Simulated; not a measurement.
# CrRu: one candidate structure, part 2 of 3

Where does CrRu go from the start given, nickel arsenide type (P6_3/mmc, No. 194)?

DFT PBE, scalar-relativistic, plane waves, PAW. The steps go on from the part before.

## Step 4: Full relaxation

input.yaml

```yaml
crystal:
  lattice:
    - [3.8147361398, 0.0, 0.0]
    - [-1.9073680699, 3.3036584058, 0.0]
    - [0.0, 0.0, 4.596783723]
  atoms:
    - { symbol: Cr, position: [0.0, 0.0, 0.0] }
    - { symbol: Cr, position: [0.0, 0.0, 0.5] }
    - { symbol: Ru, position: [0.3333333333, 0.6666666667, 0.25] }
    - { symbol: Ru, position: [0.6666666667, 0.3333333333, 0.75] }
basis:
  ecutwfc: 420
kpoints:
  mp_grid: { grid: [12, 12, 10] }
hamiltonian:
  xc: pbe
scf:
  occupations: { method: gaussian, width: 0.1 }
output:
  forces: true
  stress: true
  eigenvalues: true
  write_density: true
  write_potential: true
  elf: true
  volumetric_format: npy
relax:
  adjacent_minimum: "off"
  f_tol: 0.01
  max_steps: 80
  cell: { stress_tol: 0.05 }
```

Run with:

```bash
$ dft run input.yaml --threads 1 --pin off --max-ram 2560MiB --backend cpu --events-out ev --progress --plain --runs-dir out
```

The log of the run:

```text
Warning: RAYON_NUM_THREADS=1 ignored (pool sized by the plan → 1); use --threads N
Engine: dft, aarch64-unknown-linux-gnu
Pseudopotentials: kind: paw
Pseudopotential: Cr, paw, valence charge 14, recommended cutoff 420 eV (normal), Cr.paw
Pseudopotential: Ru, paw, valence charge 16, recommended cutoff 420 eV (normal), Ru.paw
Functional definition: PBE
  parameter kappa = 0.804
  parameter beta = 0.06672455060314922
  exchange = pbe_x(kappa = kappa, mu = beta*pi^2/3)
  correlation = pbe_c(beta = beta)
Crystal: 4 atoms, lattice volume = 57.931 Å³
Basis set: ecut = 420 eV, 1131 PW (Γ), exchange–correlation on 54×54×64 points (8 copies of the dense FFT grid, shifted against one another)
Bands: 36, of which v1, the nominal top of the filled ones, is band 30 counted from 1 (29 counted from 0)
Symmetry: 24 space group operations
Space group: P63/mmc (ITA 194), of the structure as read, at distance tolerance 3.9e-5 Å
k-points: 114 of 1440
Non-local potential: Cr, projectors of the file, l = 0: 3, l = 1: 2, l = 2: 3, l = 3: 1
Non-local potential: Ru, projectors of the file, l = 0: 3, l = 1: 2, l = 2: 2, l = 3: 1
PAW form: soft (Blöchl's): semilocal exchange-correlation on the pseudo side does not see the compensation charge
PAW one-centre angular grid: Cr, 590 points (default); XC on 64 Gauss nodes
PAW one-centre angular grid: Ru, 590 points (default); XC on 64 Gauss nodes
Initial density: superposition of atomic densities (neutral atoms: chi_scale 0, normalization atom), corrected by the library's trained network
Initial wavefunctions: pseudopotential atomic-orbital guess
Functional: x = pbe(κ = 0.804, μ = 0.2195149727645171), c = pbe(β = 0.06672455060314922)
SCF iter   1: F=—  HF=-18510.145683 eV  |F-HF|=—  |Δ(HF+E_count)|=         —  Δρ=2.52e-2  dr2=5.29e-1  ethr=1.77e-3  ⟨swp⟩=4.5  Hψ=12934  notcnv=0
preconditioner: auto → Kerker (q_TF=auto, 2.744 Å⁻¹)  [metal: Δε(μ)=0.002 eV  Ē_g=3.616 eV  σ=0.100 eV  W_gap=0.01  n_scr=22 (ndim 8)  ℏωp=25.8 eV  f_vac=0.000  D(μ)=5.34/eV (n_scr^D=70)]
SCF iter   2: F=—  HF=-18510.119850 eV  |F-HF|=—  |Δ(HF+E_count)|=   2.58e-2  Δρ=1.01e-2  dr2=8.78e-2  ethr=8.82e-4  ⟨swp⟩=1.0  Hψ=5020  notcnv=0
SCF iter   3: F=—  HF=-18510.114764 eV  |F-HF|=—  |Δ(HF+E_count)|=   5.09e-3  Δρ=1.77e-3  dr2=2.15e-3  ethr=1.46e-4  ⟨swp⟩=1.2  Hψ=4051  notcnv=0  defer=1
SCF iter   4: F=—  HF=-18510.114760 eV  |F-HF|=—  |Δ(HF+E_count)|=   4.13e-6  Δρ=4.46e-4  dr2=8.73e-5  ethr=3.58e-6  ⟨swp⟩=1.7  Hψ=4376  notcnv=0  defer=2
SCF iter   5: F=—  HF=-18510.114848 eV  |F-HF|=—  |Δ(HF+E_count)|=   8.81e-5  Δρ=1.51e-4  dr2=1.43e-5  ethr=1.46e-7  ⟨swp⟩=2.1  Hψ=6999  notcnv=0  defer=2
SCF iter   6: F=—  HF=-18510.114849 eV  |F-HF|=—  |Δ(HF+E_count)|=   1.36e-6  Δρ=4.38e-5  dr2=1.33e-6  ethr=2.39e-8  ⟨swp⟩=2.6  Hψ=6554  notcnv=0  defer=2
SCF iter   7: F=—  HF=-18510.114849 eV  |F-HF|=—  |Δ(HF+E_count)|=   2.76e-8  Δρ=1.81e-5  dr2=1.64e-7  ethr=2.22e-9  ⟨swp⟩=2.0  Hψ=5831  notcnv=0  defer=2
SCF iter   8: F=-18510.114849 eV  HF=-18510.114849 eV  |F-HF|=8.42e-9  |Δ(HF+E_count)|=   1.63e-8  Δρ=4.27e-6  dr2=1.41e-8  ethr=1.67e-10  ⟨swp⟩=9.5  Hψ=25110  notcnv=0
the search or the solves at the SCF's close seem to have found levels that the self-consistency loop had missed (the run counts 1). By its estimate they hold under 1e-12 electrons; where the run keeps them, the occupations were computed again with them
SCF 1 converged in 8 iterations: F = -18510.114849 eV  dr2 = 1.41e-8
relax step   1: F+E_penalty+E_count = -18510.11484937 eV  Δ(F+E_penalty+E_count) = +0.000e0 eV  max|allowed force component| = 6.708e-17 eV/Å  Δτ_max = 0.0000 Å  P = +0.061 GPa  Ω = 57.931 Å³  (8 SCF iters, dr2 threshold 1.00e-7 eV, accepted)
Crystal: 4 atoms, lattice volume = 57.954 Å³
Initial density: handed on by an earlier stage of this run
Initial wavefunctions: those handed on with the density
iter 1 solved again at ethr=2.71e-9 eV; its pass at ethr=3.10e-3 eV (dr2=1.62e-6 eV) is discarded
SCF iter   1: F=—  HF=-18510.114781 eV  |F-HF|=—  |Δ(HF+E_count)|=         —  Δρ=7.12e-5  dr2=1.08e-6  ethr=2.71e-9  ⟨swp⟩=3.0  Hψ=19815  notcnv=0
preconditioner: auto → Kerker (q_TF=auto, 2.744 Å⁻¹)  [metal: Δε(μ)=0.006 eV  Ē_g=3.639 eV  σ=0.100 eV  W_gap=0.03  n_scr=22 (ndim 8)  ℏωp=25.8 eV  f_vac=0.000  D(μ)=5.43/eV (n_scr^D=72)]
SCF iter   2: F=—  HF=-18510.114857 eV  |F-HF|=—  |Δ(HF+E_count)|=   7.55e-5  Δρ=3.84e-5  dr2=3.28e-7  ethr=1.80e-9  ⟨swp⟩=1.1  Hψ=4120  notcnv=0
iter 3 did not close the SCF: its close was put off for the readings that it lacked (scf_convergence_deferred on its scf_iter line)
SCF iter   3: F=-18510.114857 eV  HF=-18510.114857 eV  |F-HF|=1.12e-9  |Δ(HF+E_count)|=   2.53e-8  Δρ=5.50e-6  dr2=1.12e-8  ethr=5.47e-10  ⟨swp⟩=1.4  Hψ=4379  notcnv=0
iter 4 did not close the SCF: its close was put off for the readings that it lacked (scf_convergence_deferred on its scf_iter line)
SCF iter   4: F=-18510.114857 eV  HF=-18510.114857 eV  |F-HF|=1.20e-10  |Δ(HF+E_count)|=  7.31e-10  Δρ=1.66e-6  dr2=1.19e-9  ethr=1.87e-11  ⟨swp⟩=2.1  Hψ=5813  notcnv=0
iter 5 did not close the SCF: its close was put off for the readings that it lacked (scf_convergence_deferred on its scf_iter line)
SCF iter   5: F=-18510.114857 eV  HF=-18510.114857 eV  |F-HF|=1.49e-10  |Δ(HF+E_count)|=  2.44e-10  Δρ=6.13e-7  dr2=2.03e-10  ethr=1.99e-12  ⟨swp⟩=2.1  Hψ=6348  notcnv=0
SCF iter   6: F=-18510.114857 eV  HF=-18510.114857 eV  |F-HF|=3.64e-12  |Δ(HF+E_count)|=  7.28e-12  Δρ=1.51e-7  dr2=1.18e-11  ethr=1.00e-12  ⟨swp⟩=4.1  Hψ=18112  notcnv=0
SCF 2 converged in 6 iterations: F = -18510.114857 eV  dr2 = 1.18e-11
relax step   2: F+E_penalty+E_count = -18510.11485679 eV  Δ(F+E_penalty+E_count) = -7.417e-6 eV  max|allowed force component| = 5.551e-17 eV/Å  Δτ_max = 0.0000 Å  P = -0.023 GPa  Ω = 57.954 Å³  energy of the carried Pulay correction = -1.091e-5 eV  (6 SCF iters, accepted)
Crystal: 4 atoms, lattice volume = 57.937 Å³
iter 1 solved again at ethr=1.82e-7 eV; its pass at ethr=3.10e-3 eV (dr2=1.09e-4 eV) is discarded
SCF iter   1: F=—  HF=-18510.114801 eV  |F-HF|=—  |Δ(HF+E_count)|=         —  Δρ=3.40e-4  dr2=1.02e-4  ethr=1.82e-7  ⟨swp⟩=2.1  Hψ=17129  notcnv=0
preconditioner: auto → Kerker (q_TF=auto, 2.744 Å⁻¹)  [metal: Δε(μ)=0.006 eV  Ē_g=3.640 eV  σ=0.100 eV  W_gap=0.04  n_scr=22 (ndim 8)  ℏωp=25.8 eV  f_vac=0.000  D(μ)=5.42/eV (n_scr^D=72)]
SCF iter   2: F=—  HF=-18510.114804 eV  |F-HF|=—  |Δ(HF+E_count)|=   2.29e-6  Δρ=1.49e-4  dr2=1.98e-5  ethr=1.69e-7  ⟨swp⟩=1.0  Hψ=4104  notcnv=0
SCF iter   3: F=—  HF=-18510.114871 eV  |F-HF|=—  |Δ(HF+E_count)|=   6.68e-5  Δρ=3.41e-5  dr2=9.91e-7  ethr=3.30e-8  ⟨swp⟩=1.0  Hψ=4105  notcnv=0
SCF iter   4: F=—  HF=-18510.114869 eV  |F-HF|=—  |Δ(HF+E_count)|=   1.41e-6  Δρ=7.86e-6  dr2=3.35e-8  ethr=1.65e-9  ⟨swp⟩=2.0  Hψ=7365  notcnv=0
iter 5 did not close the SCF: its close was put off for the readings that it lacked (scf_convergence_deferred on its scf_iter line)
SCF iter   5: F=-18510.114869 eV  HF=-18510.114869 eV  |F-HF|=4.91e-10  |Δ(HF+E_count)|=   5.97e-9  Δρ=2.54e-6  dr2=2.30e-9  ethr=5.58e-11  ⟨swp⟩=2.0  Hψ=6973  notcnv=0
SCF iter   6: F=-18510.114869 eV  HF=-18510.114869 eV  |F-HF|=3.64e-12  |Δ(HF+E_count)|=  1.93e-10  Δρ=5.24e-7  dr2=9.87e-11  ethr=3.83e-12  ⟨swp⟩=4.6  Hψ=21846  notcnv=0
SCF 3 converged in 6 iterations: F = -18510.114869 eV  dr2 = 9.87e-11
relax step   3: F+E_penalty+E_count = -18510.11486908 eV  Δ(F+E_penalty+E_count) = -1.230e-5 eV  max|allowed force component| = 8.211e-17 eV/Å  Δτ_max = 0.0000 Å  P = +0.035 GPa  Ω = 57.937 Å³  energy of the carried Pulay correction = -4.508e-6 eV  (6 SCF iters, dr2 threshold 1.85e-8 eV, accepted)
Crystal: 4 atoms, lattice volume = 57.947 Å³
iter 1 solved again at ethr=2.51e-8 eV; its pass at ethr=3.10e-3 eV (dr2=1.50e-5 eV) is discarded
SCF iter   1: F=—  HF=-18510.114791 eV  |F-HF|=—  |Δ(HF+E_count)|=         —  Δρ=1.25e-4  dr2=1.42e-5  ethr=2.51e-8  ⟨swp⟩=2.2  Hψ=17094  notcnv=0
SCF iter   2: F=—  HF=-18510.114872 eV  |F-HF|=—  |Δ(HF+E_count)|=   8.06e-5  Δρ=5.42e-5  dr2=2.73e-6  ethr=2.37e-8  ⟨swp⟩=1.0  Hψ=4104  notcnv=0
SCF iter   3: F=—  HF=-18510.114868 eV  |F-HF|=—  |Δ(HF+E_count)|=   4.40e-6  Δρ=1.23e-5  dr2=1.29e-7  ethr=4.56e-9  ⟨swp⟩=1.9  Hψ=4326  notcnv=0
iter 4 did not close the SCF: its close was put off for the readings that it lacked (scf_convergence_deferred on its scf_iter line)
SCF iter   4: F=-18510.114868 eV  HF=-18510.114868 eV  |F-HF|=2.81e-9  |Δ(HF+E_count)|=   1.72e-8  Δρ=3.07e-6  dr2=4.82e-9  ethr=2.16e-10  ⟨swp⟩=2.2  Hψ=6026  notcnv=0
iter 5 did not close the SCF: its close was put off for the readings that it lacked (scf_convergence_deferred on its scf_iter line)
SCF iter   5: F=-18510.114868 eV  HF=-18510.114868 eV  |F-HF|=1.67e-10  |Δ(HF+E_count)|=   1.03e-9  Δρ=8.43e-7  dr2=3.87e-10  ethr=8.04e-12  ⟨swp⟩=2.0  Hψ=7173  notcnv=0
SCF iter   6: F=-18510.114868 eV  HF=-18510.114868 eV  |F-HF|=0.00e0  |Δ(HF+E_count)|=  5.09e-11  Δρ=1.94e-7  dr2=1.20e-11  ethr=1.00e-12  ⟨swp⟩=4.3  Hψ=20997  notcnv=0
SCF 4 converged in 6 iterations: F = -18510.114868 eV  dr2 = 1.20e-11
relax step   4: F+E_penalty+E_count = -18510.11486763 eV  Δ(F+E_penalty+E_count) = +1.454e-6 eV  max|allowed force component| = 4.973e-17 eV/Å  Δτ_max = 0.0000 Å  P = -0.000 GPa  Ω = 57.947 Å³  energy of the carried Pulay correction = -8.605e-6 eV  (6 SCF iters, accepted)
Initial wavefunctions: pseudopotential atomic-orbital guess (no wavefunctions were taken with the density)
iter 1 solved again at ethr=1.31e-7 eV; its pass at ethr=3.10e-3 eV (dr2=7.88e-5 eV) is discarded
SCF iter   1: F=—  HF=-18510.114798 eV  |F-HF|=—  |Δ(HF+E_count)|=         —  Δρ=3.13e-6  dr2=1.71e-9  ethr=1.31e-7  ⟨swp⟩=3.0  Hψ=25177  notcnv=0
eigensolver tolerance schedule: the retry pair's looser diagonalisation over-reported the residual by 46173.97 of it (diagonalisation noise at an unbounded share of the residual, at the tolerance the schedule requests for it); recorded, not acted on — ethr = c·dr2/N_el stays at c = 1.0e-1
preconditioner: auto → Kerker (q_TF=auto, 2.744 Å⁻¹)  [metal: Δε(μ)=0.006 eV  Ē_g=3.639 eV  σ=0.100 eV  W_gap=0.04  n_scr=22 (ndim 8)  ℏωp=25.8 eV  f_vac=0.000  D(μ)=5.42/eV (n_scr^D=72)]
SCF iter   2: F=—  HF=-18510.114874 eV  |F-HF|=—  |Δ(HF+E_count)|=   7.59e-5  Δρ=1.50e-6  dr2=5.09e-10  ethr=2.85e-12  ⟨swp⟩=3.5  Hψ=11127  notcnv=0
SCF iter   3: F=—  HF=-18510.114874 eV  |F-HF|=—  |Δ(HF+E_count)|=  8.51e-10  Δρ=8.28e-7  dr2=9.58e-11  ethr=1.00e-12  ⟨swp⟩=1.1  Hψ=4119  notcnv=0
iter 4 did not close the SCF: its close was put off for the readings that it lacked (scf_convergence_deferred on its scf_iter line)
SCF iter   4: F=-18510.114874 eV  HF=-18510.114874 eV  |F-HF|=0.00e0  |Δ(HF+E_count)|=  5.75e-10  Δρ=1.03e-7  dr2=1.64e-12  ethr=1.00e-12  ⟨swp⟩=1.0  Hψ=4104  notcnv=0
iter 5 did not close the SCF: its close was put off for the readings that it lacked (scf_convergence_deferred on its scf_iter line)
SCF iter   5: F=-18510.114874 eV  HF=-18510.114874 eV  |F-HF|=0.00e0  |Δ(HF+E_count)|=  7.28e-12  Δρ=2.14e-8  dr2=2.46e-13  ethr=1.00e-12  ⟨swp⟩=1.0  Hψ=4104  notcnv=0
iter 6 did not close the SCF: its close was put off for the readings that it lacked (scf_convergence_deferred on its scf_iter line)
SCF iter   6: F=-18510.114874 eV  HF=-18510.114874 eV  |F-HF|=7.28e-12  |Δ(HF+E_count)|=  7.28e-12  Δρ=6.80e-9  dr2=2.11e-14  ethr=1.00e-12  ⟨swp⟩=1.0  Hψ=4104  notcnv=0
iter 7 did not close the SCF: its close was put off for the readings that it lacked (scf_convergence_deferred on its scf_iter line)
SCF iter   7: F=-18510.114874 eV  HF=-18510.114874 eV  |F-HF|=3.64e-12  |Δ(HF+E_count)|=  3.64e-12  Δρ=5.21e-9  dr2=1.60e-14  ethr=1.00e-12  ⟨swp⟩=1.0  Hψ=4104  notcnv=0
SCF iter   8: F=-18510.114874 eV  HF=-18510.114874 eV  |F-HF|=0.00e0  |Δ(HF+E_count)|=  3.64e-12  Δρ=2.48e-9  dr2=4.15e-15  ethr=1.00e-12  ⟨swp⟩=2.0  Hψ=12056  notcnv=0
SCF 5 converged in 8 iterations: F = -18510.114874 eV  dr2 = 4.15e-15
relax step   5: F+E_penalty+E_count = -18510.11487384 eV  Δ(F+E_penalty+E_count) = -6.209e-6 eV  max|allowed force component| = 6.014e-17 eV/Å  Δτ_max = 0.0000 Å  P = -0.000 GPa  Ω = 57.947 Å³  stress off target by 5.39e-4 GPa  SCF on the basis re-selected at this cell (its energy is not comparable with the rows above)  (8 SCF iters)
basis re-selected at this cell: Δ(F+E_penalty+E_count) = -6.209e-6 eV, ΔP = -0.000 GPa vs the last step (what re-selecting the basis moved, of the pressure what is left beyond the Pulay correction that the steps carried, after the strain that the cell walked since its last selection, with what the two solves' SCF thresholds leave and, on support functions, any second-order correction that the steps lacked; it is no measure of the basis error at this ecutwfc). This SCF's stress stands 5.39e-4 GPa from its target on what of the cell is left free (relax.cell.stress_tol is 5.00e-2 GPa) and its largest allowed force component is 6.01e-17 eV/Å (relax.f_tol is 1.00e-2 eV/Å): within both
SCF converged after 8 iterations
Free energy (F): -18510.114874 eV
Harris-Foulkes:  -18510.114874 eV  (|F-HF|=0.00e0)
Internal energy: -18510.087758 eV  (E = F + TS)
E sigma→0 (E₀):  -18510.101316 eV
Entropy (-TS):   -0.027116 eV (-6.779 meV/atom)
Fermi energy:    18.184744 eV
--- Per-component energies (eV) ---
  E_band       = -588.558254
  E_kinetic    = 1716.717398
  E_local      = -5852.947360  (includes V_loc(G=0)·N_el)
  E_nonlocal   = 849.322635
  E_hartree    = 2229.395501
  E_xc         = -658.815918
  E_vxc        = -832.549029  (∫ρ·V_xc dr)
  E_paw        = -9314.643021  (= ΣΔE_a)
  E_vpaw       = -927.893263  (= ΣTr[D̂ρ^β])
  E_aug_tail   = 0.000367  (compensation charges beyond the density's cutoff)
  E_ewald      = -7479.117360
  E_smearing   = -0.027116  (= −TS)
  E_closure    = 0.000000  (closes the sum)
  Σ components = -18510.114874   (vs F -18510.114874, Δ=0.00e0)
--- Forces (eV/Å), atoms counted from 1 ---
  atom   1  Cr     0.00000000    -0.00000000    -0.00000000
  atom   2  Cr    -0.00000000    -0.00000000     0.00000000
  atom   3  Ru     0.00000000     0.00000000     0.00000000
  atom   4  Ru    -0.00000000    -0.00000000     0.00000000
  max |Σ_I F_I| component: 2.63e-30 eV/Å
--- Stress (GPa, compression-positive) ---
       -0.000257      -0.000000      -0.000000
       -0.000000      -0.000257       0.000000
       -0.000000       0.000000      -0.000539
  P = ⅓ Tr σ = -0.0004 GPa (-0.004 kbar)
--- Band table (eV; the first three rows and the last of 114) ---
  k-point 0: bands = ["-54.4638", "-54.4142", "-53.6000", "-53.4412", "-25.5398", "-25.1767", "-25.1767", "-24.8271", "-24.8271", "-24.5044", "-24.5024", "-24.5024", "-24.4421", "-24.2315", "-24.2315", "-24.1857", "11.1574", "13.8705", "13.8705", "14.2751", "14.2751", "14.3597", "14.5731", "15.6599", "15.6599", "16.8895", "16.8895", "17.1128", "17.5079", "17.5079", "18.3639", "19.5313", "19.5313", "19.6967", "19.6967", "20.8392"]
  k-point 1: bands = ["-54.4625", "-54.4154", "-53.5963", "-53.4452", "-25.5133", "-25.1704", "-25.1704", "-24.8416", "-24.8416", "-24.5229", "-24.4898", "-24.4898", "-24.4383", "-24.2359", "-24.2359", "-24.2003", "11.2463", "13.9050", "13.9050", "14.2912", "14.2912", "14.3538", "14.6444", "15.6291", "15.6291", "16.6080", "16.6080", "16.9565", "17.8066", "17.8066", "18.3506", "19.5235", "19.5235", "19.7154", "19.7154", "20.8166"]
  k-point 2: bands = ["-54.4587", "-54.4186", "-53.5855", "-53.4569", "-25.4361", "-25.1518", "-25.1518", "-24.8792", "-24.8792", "-24.5818", "-24.4580", "-24.4580", "-24.4271", "-24.2491", "-24.2491", "-24.2368", "11.5079", "14.0041", "14.0041", "14.3039", "14.3380", "14.3380", "14.8441", "15.5416", "15.5416", "16.1850", "16.1850", "16.5648", "18.2729", "18.2729", "18.3242", "19.4994", "19.4994", "19.7742", "19.7742", "20.7479"]
  k-point 113: bands = ["-54.4229", "-54.4229", "-53.5375", "-53.5375", "-25.1981", "-25.1981", "-25.1002", "-25.1002", "-24.9025", "-24.9025", "-24.3658", "-24.3658", "-24.3533", "-24.3533", "-24.1833", "-24.1833", "14.6844", "14.6844", "14.8945", "14.8945", "15.1344", "15.1344", "15.6028", "15.6028", "15.7796", "15.7796", "16.5769", "16.5769", "16.9397", "16.9397", "18.3069", "18.3069", "18.9264", "18.9264", "19.7711", "19.7711"]
--- Relaxed structure (4 steps of the walk, 4 accepted, 1 SCFs on fresh bases) ---
  F+E_penalty+E_count = -18510.11487384 eV   max|allowed force component| = 6.014e-17 eV/Å   (the final SCF, on the basis selected at the relaxed cell)
  cell:  # Å, volume = 57.9469 Å³
    - [3.8166239511612434, 7.088655227607426e-33, 7.911445566526146e-36]
    - [-1.9083119755806217, 3.3052932983977747, -4.98977525564978e-34]
    - [9.533347228446106e-36, -6.935510108694542e-34, 4.593471498185434]
  atoms:
    - { symbol: Cr, position: [2.7034877256188547e-34, 7.461697661102288e-35, -4.364305884928775e-37] }
    - { symbol: Cr, position: [2.720797533974056e-34, 7.886779114837515e-35, 0.5] }
    - { symbol: Ru, position: [0.33333333333333337, 0.6666666666666669, 0.25] }
    - { symbol: Ru, position: [0.6666666666666667, 0.33333333333333337, 0.75] }
```

Wall time 64 s (1 thread of Arm Neoverse V1, shared host); peak memory 0.47 GiB.

The steps of the relaxation:

```csv
step,energy from step 1 (eV/cell),largest force component (eV/Å),pressure (GPa),volume (Å³)
1,0.0000,0.0000,0.06,57.93
2,0.0000,0.0000,-0.02,57.95
3,0.0000,0.0000,0.03,57.94
4,0.0000,0.0000,0.00,57.95
5,0.0000,0.0000,0.00,57.95
```

Step 1 is the start. Step 5 repeats the geometry before it on a plane-wave basis chosen anew for that cell, so its energy need not be comparable with the rows above.

|  | before | after | change |
| --- | --- | --- | --- |
| a (Å) | 3.815 | 3.817 | 0.0 % |
| b (Å) | 3.815 | 3.817 | 0.0 % |
| c (Å) | 4.597 | 4.593 | -0.1 % |
| volume (Å³/atom) | 14.48 | 14.49 | 0.0 % |
| shortest distance (Å) | 2.298 | 2.297 | -0.1 % |
| space group (0.01 Å) | P6_3/mmc | P6_3/mmc | same |

The run keeps the 24 symmetry operations of the start, so it could not have lowered the symmetry.

Density in a lattice plane of the grid's cell (edges 3.82 and 4.59 Å, at 0.000 of the third edge), which holds Cr.

Ten even steps from '0' (0.22 e/Å³) to '9' (22.73 e/Å³):
```
76310000000000000136
32100000000000000012
10000000000000000000
00000000000000000000
00000000000000000000
00000000000000000000
10000000000000000000
32100000000000000012
76310000000000000136
97410000000000000147
76310000000000000136
32100000000000000012
10000000000000000000
00000000000000000000
00000000000000000000
00000000000000000000
10000000000000000000
32100000000000000012
76310000000000000136
98410000000000000148
```
Columns run along the first of these edges and rows up along the second, over one cell in 20 and 20 even steps from the bottom left corner. Atoms in the plane (fractional): Cr at (0.00, 1.00), Cr at (0.00, 0.50).

ELF in the same plane.

Ten even steps from ' ' (0.15) to '@' (0.95):
```
@@@@%%++..    ::::......::::    ..++%%@@
%%##++::    ......      ......    ::++##
==--::    ..::..          ..::..    ::--
....    ..::::..          ..::::..    ..
......::----::..          ..::----::....
..      ..::::..          ..::::..      
==--..    ..::..          ..::..    ..--
%%##++::    ......      ......    ::++##
@@@@%%++..    ::::......::::    ..++%%@@
@@@@%%**::    ::::......::::    ::**%%@@
@@@@%%++..    ::::......::::    ..++%%@@
%%##++::    ......      ......    ::++##
==--..    ..::..          ..::..    ..--
..      ..::::..          ..::::..      
......::----::..          ..::----::....
....    ..::::..          ..::::..    ..
==--::    ..::..          ..::..    ::--
%%##++::    ......      ......    ::++##
@@@@%%++..    ::::......::::    ..++%%@@
@@@@%%**::    ::::::..::::::    ::**%%@@
```
Columns run along the first of these edges and rows up along the second, over one cell in 20 and 20 even steps from the bottom left corner. Atoms in the plane (fractional): Cr at (0.00, 1.00), Cr at (0.00, 0.50).

Both are smooth fields of the valence electrons: close to the nuclei they are not physical.

The highest ELF values outside the cores: 0.46 between the atoms, 1.4 Å from Cr.

[end of part 2 of 3]
